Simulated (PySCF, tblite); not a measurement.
# C4H11GeN: geometry, infrared bands and NMR shifts

Wanted: the infrared bands and NMR shifts of C4H11GeN (`C/C=[N]/[GeH]([CH3])[CH3]`), by calculation.

Programs: tblite 0.8.0 and PySCF 2.14.0, with density-fitted response routines of our own. Each step states its level of theory. These are calculated values for one molecule in the gas phase, unless marked as measured. Atoms are numbered from 0 throughout.

## 1. The starting structure

17 atoms, charge 0, multiplicity 1; geometry from: force field or distance geometry start.

Bonds of the start (Å): C0–C1 1.51, C1–N2 1.28, N2–Ge3 1.86, Ge3–C4 1.95, Ge3–C5 1.94, C0–H6 1.11, C0–H7 1.10, C0–H8 1.10, C1–H9 1.09, Ge3–H10 1.53, C4–H11 1.13, C4–H12 1.10, C4–H13 1.10, C5–H14 1.12, C5–H15 1.10, C5–H16 1.11.

## 2. Optimising the geometry with GFN2-xTB

The job: settings as JSON, then the geometry in Å.

```
{"job": {"kind": "relax", "xc": "GFN2-xTB", "basis": "xTB"}, "charge": 0, "multiplicity": 1}
C      2.984400    -0.354000     0.208400
C      1.508800    -0.057400     0.217700
N      0.829900    -0.261800    -0.846700
Ge    -0.989400     0.105800    -0.840800
C     -1.884100    -1.407900     0.006100
C     -1.411900     1.689000     0.191900
H      3.158700    -1.105400    -0.591300
H      3.291500    -0.761500     1.183200
H      3.534800     0.571600    -0.014500
H      1.062800     0.305300     1.149300
H     -1.432500     0.296500    -2.293600
H     -2.402600    -1.993500    -0.813300
H     -1.150600    -2.021600     0.551900
H     -2.598900    -0.978300     0.719900
H     -0.519300     2.342200     0.362800
H     -2.164500     2.260200    -0.376100
H     -1.824200     1.382900     1.175500
```

Launch:

```
> OMP_NUM_THREADS=1 python probes_run.py task.json out
```

One launch serves the whole session: the jobs run in the order shown.

Log:

```text
step      E/eV     max force
  0    -516.25904    1.538
  1    -516.36542    1.299
  2    -516.41109    0.527
  3    -516.43083    0.392
  4    -516.45826    0.243
  5    -516.46630    0.303
  6    -516.48013    0.381
  7    -516.49051    0.334
  8    -516.50043    0.201
  9    -516.50645    0.184
 10    -516.51027    0.148
 11    -516.51290    0.138
 12    -516.51569    0.160
 13    -516.51857    0.167
 14    -516.52107    0.144
 15    -516.52312    0.130
 16    -516.52534    0.142
 17    -516.52832    0.172
 18    -516.53211    0.173
 19    -516.53606    0.146
 20    -516.53960    0.170
 21    -516.54324    0.183
 22    -516.54885    0.174
 23    -516.55730    0.245
 24    -516.56425    0.250
 25    -516.56842    0.141
 26    -516.57159    0.107
 27    -516.57304    0.125
 28    -516.57441    0.169
 29    -516.57573    0.106
 30    -516.57712    0.102
 31    -516.57783    0.085
 32    -516.57903    0.085
 33    -516.57994    0.077
 34    -516.58067    0.077
 35    -516.58127    0.084
 36    -516.58197    0.074
 37    -516.58275    0.072
 38    -516.58364    0.080
 39    -516.58459    0.079
 40    -516.58551    0.087
 41    -516.58630    0.084
 42    -516.58699    0.067
 43    -516.58772    0.085
 44    -516.58858    0.086
 45    -516.58948    0.080
 46    -516.59025    0.067
 47    -516.59092    0.100
 48    -516.59172    0.126
 49    -516.59280    0.153
 50    -516.59399    0.116
 51    -516.59490    0.057
 52    -516.59541    0.039
 53    -516.59566    0.046
 54    -516.59601    0.051
 55    -516.59632    0.039
 56    -516.59656    0.032
 57    -516.59676    0.040
 58    -516.59704    0.062
 59    -516.59742    0.072
 60    -516.59786    0.062
 61    -516.59824    0.044
 62    -516.59852    0.037
 63    -516.59876    0.041
 64    -516.59901    0.042
 65    -516.59930    0.045
 66    -516.59963    0.052
 67    -516.60000    0.061
 68    -516.60042    0.085
 69    -516.60090    0.071
 70    -516.60170    0.090
 71    -516.60257    0.090
 72    -516.60356    0.093
 73    -516.60466    0.086
 74    -516.60581    0.101
 75    -516.60690    0.095
 76    -516.60722    0.141
 77    -516.60826    0.139
 78    -516.60907    0.071
 79    -516.60963    0.044
 80    -516.61048    0.080
 81    -516.61081    0.067
 82    -516.61145    0.074
 83    -516.61212    0.072
 84    -516.61292    0.087
 85    -516.61352    0.068
 86    -516.61382    0.037
 87    -516.61397    0.036
 88    -516.61414    0.049
 89    -516.61443    0.050
 90    -516.61485    0.034
 91    -516.61506    0.029
 92    -516.61517    0.021
 93    -516.61525    0.020
 94    -516.61537    0.021
 95    -516.61550    0.028
 96    -516.61561    0.029
 97    -516.61575    0.029
 98    -516.61592    0.034
 99    -516.61618    0.036
100    -516.61641    0.032
101    -516.61657    0.026
102    -516.61670    0.023
103    -516.61686    0.031
104    -516.61702    0.027
105    -516.61720    0.041
106    -516.61738    0.039
107    -516.61786    0.048
108    -516.61849    0.096
109    -516.61963    0.124
110    -516.62032    0.171
111    -516.62166    0.141
112    -516.62253    0.059
113    -516.62308    0.056
114    -516.62440    0.126
115    -516.62562    0.077
116    -516.62755    0.080
117    -516.62895    0.098
118    -516.62932    0.113
119    -516.63033    0.085
120    -516.63125    0.087
121    -516.63198    0.072
122    -516.63243    0.072
123    -516.63274    0.066
124    -516.63294    0.046
125    -516.63306    0.027
126    -516.63317    0.027
127    -516.63335    0.037
128    -516.63355    0.048
129    -516.63375    0.040
130    -516.63393    0.037
131    -516.63411    0.034
132    -516.63425    0.033
133    -516.63438    0.026
134    -516.63449    0.023
135    -516.63460    0.024
136    -516.63471    0.025
137    -516.63486    0.033
138    -516.63502    0.049
139    -516.63527    0.037
140    -516.63553    0.025
141    -516.63565    0.019
142    -516.63575    0.020
143    -516.63583    0.015
144    -516.63588    0.014
145    -516.63591    0.011
146    -516.63593    0.010
147    -516.63596    0.016
148    -516.63598    0.018
149    -516.63602    0.019
150    -516.63606    0.017
151    -516.63611    0.016
152    -516.63617    0.017
153    -516.63626    0.019
154    -516.63634    0.022
155    -516.63642    0.021
156    -516.63647    0.018
157    -516.63650    0.018
158    -516.63654    0.019
159    -516.63658    0.014
160    -516.63662    0.032
161    -516.63666    0.020
162    -516.63674    0.023
163    -516.63681    0.024
164    -516.63691    0.024
165    -516.63702    0.029
166    -516.63712    0.025
167    -516.63719    0.020
168    -516.63723    0.016
169    -516.63726    0.015
170    -516.63727    0.010
171    -516.63728    0.004
```

Relaxation path: (not every step is listed)

| step | energy from step 0 (eV) | largest force (eV/Å) |
| --- | --- | --- |
| 0 | 0.0000 | 1.5380 |
| 1 | -0.1064 | 1.2993 |
| 2 | -0.1520 | 0.5266 |
| 3 | -0.1718 | 0.3924 |
| 4 | -0.1992 | 0.2430 |
| 5 | -0.2073 | 0.3025 |
| 6 | -0.2211 | 0.3813 |
| 7 | -0.2315 | 0.3342 |
| 8 | -0.2414 | 0.2012 |
| 23 | -0.2983 | 0.2450 |
| 38 | -0.3246 | 0.0805 |
| 53 | -0.3366 | 0.0465 |
| 68 | -0.3414 | 0.0850 |
| 83 | -0.3531 | 0.0721 |
| 98 | -0.3569 | 0.0337 |
| 113 | -0.3640 | 0.0562 |
| 128 | -0.3745 | 0.0481 |
| 143 | -0.3768 | 0.0154 |
| 158 | -0.3775 | 0.0187 |
| 166 | -0.3781 | 0.0245 |
| 167 | -0.3782 | 0.0205 |
| 168 | -0.3782 | 0.0155 |
| 169 | -0.3782 | 0.0151 |
| 170 | -0.3782 | 0.0105 |
| 171 | -0.3782 | 0.0045 |

Distances of close pairs at the start and the end, largest changes first:

| bond | before (Å) | after (Å) | change (Å) |
| --- | --- | --- | --- |
| Ge3–C5 | 1.937 | 1.990 | +0.053 |
| C4–H11 | 1.133 | 1.086 | -0.047 |
| C5–H14 | 1.119 | 1.087 | -0.032 |
| C1–N2 | 1.279 | 1.253 | -0.026 |
| C0–H6 | 1.111 | 1.086 | -0.025 |
| N2–Ge3 | 1.856 | 1.832 | -0.024 |
| Ge3–C4 | 1.952 | 1.975 | +0.023 |
| C5–H16 | 1.110 | 1.088 | -0.022 |

The final coordinates are the input of the step that follows.

## 3. Infrared spectrum with GFN2-xTB

The job: settings as JSON, then the geometry in Å.

```
{"job": {"kind": "ir", "xc": "GFN2-xTB", "basis": "xTB"}, "charge": 0, "multiplicity": 1}
C      3.051461    -0.461264     0.134700
C      1.667496     0.094206     0.162526
N      0.753715    -0.369534    -0.558417
Ge    -1.007466     0.120879    -0.682353
C     -2.045688    -1.468842    -0.139889
C     -1.492489     1.742730     0.363897
H      3.114603    -1.280832    -0.574963
H      3.324509    -0.813369     1.128555
H      3.754961     0.321908    -0.144141
H      1.533169     0.933320     0.863143
H     -1.170915     0.367694    -2.164649
H     -1.685832    -2.348747    -0.664129
H     -1.944593    -1.644662     0.927804
H     -3.099754    -1.339203    -0.366292
H     -0.872788     2.589528     0.081348
H     -2.530349     2.010256     0.195885
H     -1.357039     1.557962     1.427065
```

Log:

```text
mode    cm-1     km/mol
  1      72.1      3.47
  2      82.3      4.02
  3      94.0      0.81
  4     102.3      0.26
  5     115.6      0.16
  6     150.8      0.79
  7     166.9      0.07
  8     230.1     19.68
  9     247.7     19.19
 10     344.4     12.29
 11     542.9     23.58
 12     586.4     47.16
 13     588.1     77.38
 14     604.1     17.94
 15     661.8    140.50
 16     740.0     56.83
 17     794.6    213.14
 18     800.6     80.85
 19     811.8     90.94
 20     812.9     20.30
 21     980.5      5.86
 22    1025.9      7.08
 23    1113.5     41.71
 24    1316.7      2.79
 25    1320.6      2.11
 26    1338.8      7.27
 27    1379.1     26.45
 28    1458.3     16.51
 29    1460.7      2.95
 30    1461.0      4.50
 31    1461.9      1.07
 32    1467.2      0.34
 33    1469.4      0.42
 34    1731.7    266.07
 35    1924.8    449.98
 36    2777.3    123.62
 37    3007.3      9.44
 38    3008.0     27.74
 39    3016.2     28.04
 40    3017.6     14.15
 41    3019.0     37.54
 42    3027.3     26.12
 43    3032.2     16.72
 44    3039.3     27.25
 45    3061.5     17.23
```

Which atoms move in the most intense modes:

| cm⁻¹ | km/mol | atoms |
| --- | --- | --- |
| 588 | 77.4 | H10 62 %, H12 10 %, H16 10 % |
| 662 | 140.5 | H10 64 %, N2 12 % |
| 795 | 213.1 | H15 21 %, H13 14 %, H10 14 %, H16 14 % |
| 801 | 80.8 | H14 25 %, H16 24 %, C5 13 % |
| 812 | 90.9 | H12 33 %, H13 16 %, H10 16 %, C4 15 % |
| 1732 | 266.1 | C1 56 %, N2 42 % |
| 1925 | 450.0 | H10 99 % |
| 2777 | 123.6 | H9 94 % |

## 4. Shielding tensors: PBE0/pcSseg-1

The job, as its differences from that of step 3:

```diff
@@ -1,2 +1,2 @@
-{"job": {"kind": "ir", "xc": "GFN2-xTB", "basis": "xTB"}, "charge": 0, "multiplicity": 1}
+{"job": {"kind": "nmr", "xc": "PBE0", "basis": "pcSseg-1"}, "charge": 0, "multiplicity": 1}
 C      3.051461    -0.461264     0.134700
```

Method: GIAO PBE0/pcSseg-1 NMR shielding, non-relativistic, gas phase.

Log:

```text
coarse grid: 60448 points
cycle   1  E = -2289.9137529886  dE = -3.210e-01  |g| = 1.008e+00  |ddm| = 3.628e+00
cycle   2  E = -2289.8168688305  dE =  9.688e-02  |g| = 1.183e+00  |ddm| = 1.394e+00
cycle   3  E = -2290.0181482485  dE = -2.013e-01  |g| = 2.470e-01  |ddm| = 9.868e-01
cycle   4  E = -2290.0299268755  dE = -1.178e-02  |g| = 8.208e-02  |ddm| = 2.209e-01
cycle   5  E = -2290.0312284726  dE = -1.302e-03  |g| = 7.421e-03  |ddm| = 6.859e-02
cycle   6  E = -2290.0312412320  dE = -1.276e-05  |g| = 2.823e-03  |ddm| = 9.965e-03
cycle   7  E = -2290.0312429991  dE = -1.767e-06  |g| = 7.036e-04  |ddm| = 2.450e-03
final grid: 127960 points
cycle   8  E = -2290.0312211774  dE =  6.819e-08  |g| = 9.559e-04  |ddm| = 2.174e-03
cycle   9  E = -2290.0312207730  dE =  4.044e-07  |g| = 1.647e-03  |ddm| = 2.345e-03
cycle  10  E = -2290.0312214006  dE = -6.276e-07  |g| = 2.291e-04  |ddm| = 1.451e-03
cycle  11  E = -2290.0312214124  dE = -1.183e-08  |g| = 3.062e-05  |ddm| = 1.673e-04
cycle  12  E = -2290.0312214126  dE = -1.755e-10  |g| = 3.189e-06  |ddm| = 2.746e-05
converged SCF energy = -2290.0312214126

GIAO shielding tensors (ppm)
atom      isotropic    diamagn.    paramagn.     s11        s22        s33       span
  0 C      153.807     250.433     -96.626    135.953    136.627    188.841     52.888
  1 C       12.504     256.517    -244.013    -88.247      1.982    123.778    212.026
  2 N     -131.110     334.889    -465.998   -474.019   -161.986    242.676    716.695
  3 Ge    1355.065    2757.238   -1402.174   1253.940   1393.984   1417.270    163.330
  4 C      187.698     251.976     -64.278    180.382    188.233    194.479     14.096
  5 C      191.737     252.998     -61.261    184.951    193.111    197.149     12.198
  6 H       29.573      29.632      -0.059     26.506     28.787     33.425      6.919
  7 H       29.576      29.074       0.502     27.229     27.768     33.731      6.502
  8 H       29.545      28.279       1.266     27.051     27.732     33.854      6.803
  9 H       22.982      34.451     -11.469     19.688     22.623     26.634      6.947
 10 H       26.611      30.407      -3.795     20.771     21.312     37.751     16.981
 11 H       30.956      30.695       0.261     25.959     27.918     38.990     13.031
 12 H       31.504      31.999      -0.495     26.782     29.006     38.725     11.943
 13 H       31.523      29.227       2.296     26.625     28.393     39.550     12.925
 14 H       31.289      31.540      -0.251     26.204     28.170     39.494     13.291
 15 H       31.465      29.655       1.810     26.525     28.640     39.229     12.704
 16 H       31.384      32.478      -1.094     26.743     28.545     38.864     12.121
```

Wall time 34 s (1 thread of Arm Neoverse V1, shared host); peak memory 0.75 GiB.

Shifts follow as δ = σ(reference) − σ, with reference shieldings (ppm) from runs at the same level and on the same kind of geometry: 1H TMS 31.72, 13C TMS 186.9, 15N NH3 267.7, 73Ge GeMe4 1331. The references are single molecules in the gas phase, so shifts against H2O, NH3, PH3, H3PO4 or CFCl3 are not on the usual liquid scales and can be off by tens of ppm. Atoms listed in one row are averaged.

| atoms | environment | σ (ppm) | δ (ppm) |
| --- | --- | --- | --- |
| C1 | C=N carbon | 12.5 | 174.4 |
| C0 | methyl carbon | 153.8 | 33.1 |
| C4, C5 | methyl carbon bonded to Ge | 189.7 | -2.8 |
| H9 | hydrogen on a C=N carbon | 22.98 | 8.74 |
| H10 | hydrogen on a germanium bonded to 2 C, N | 26.61 | 5.11 |
| H6, H7, H8 | hydrogen on a methyl carbon | 29.56 | 2.15 |
| H11, H12, H13, H14, H15, H16 | hydrogen on a methyl carbon bonded to Ge | 31.35 | 0.36 |
| N2 | imine nitrogen | -131.1 | 398.8 |
| Ge3 | germanium bonded to 2 C, N, H | 1355 | -24 |

The run also stored atomic charges by several schemes (e):

| atoms | Mulliken | IAO | Hirshfeld | ESP fit |
| --- | --- | --- | --- | --- |
| C0 | -0.24 | -0.45 | -0.12 | -0.47 |
| C1 | 0.03 | 0.07 | 0.05 | 0.54 |
| N2 | -0.62 | -0.51 | -0.25 | -0.73 |
| Ge3 | 0.72 | 0.91 | 0.41 | 0.90 |
| C4, C5 | -0.56 | -0.69 | -0.21 | -0.70 |

Mayer bond orders: C0–C1 1.02, C1–N2 1.92, N2–Ge3 0.87, Ge3–C4 1.00, Ge3–C5 0.96.

## 5. Results

```
                                                               quantity                       value
                              strongest single infrared mode (GFN2-xTB)       1925 cm⁻¹, 450 km/mol
                                           zero-point energy (GFN2-xTB)               85.0 kcal/mol
13C shifts against TMS (PBE0/pcSseg-1, means over atoms taken as alike)       174.4, 33.1, -2.8 ppm
 1H shifts against TMS (PBE0/pcSseg-1, means over atoms taken as alike)  8.74, 5.11, 2.15, 0.36 ppm
                                 15N shifts against NH3 (PBE0/pcSseg-1)                   398.8 ppm
                              73Ge shifts against GeMe4 (PBE0/pcSseg-1)                     -24 ppm
```

Relaxing lowered the energy by 0.378 eV in 171 steps; the close pair that moved most is Ge3–C5, from 1.937 to 1.990 Å. All 45 modes are real, so the xTB geometry is a minimum. The strongest single mode, at 1925 cm⁻¹, moves mainly H10. Unscaled tight-binding wavenumbers are off by several per cent, some by more. Its intensities can rank the bands wrongly. At PBE0/pcSseg-1: The largest span, 717 ppm, is at N2, where the paramagnetic term is -466 ppm. Spin-orbit coupling is left out, which matters for shieldings and couplings at and beside the heavy atoms.
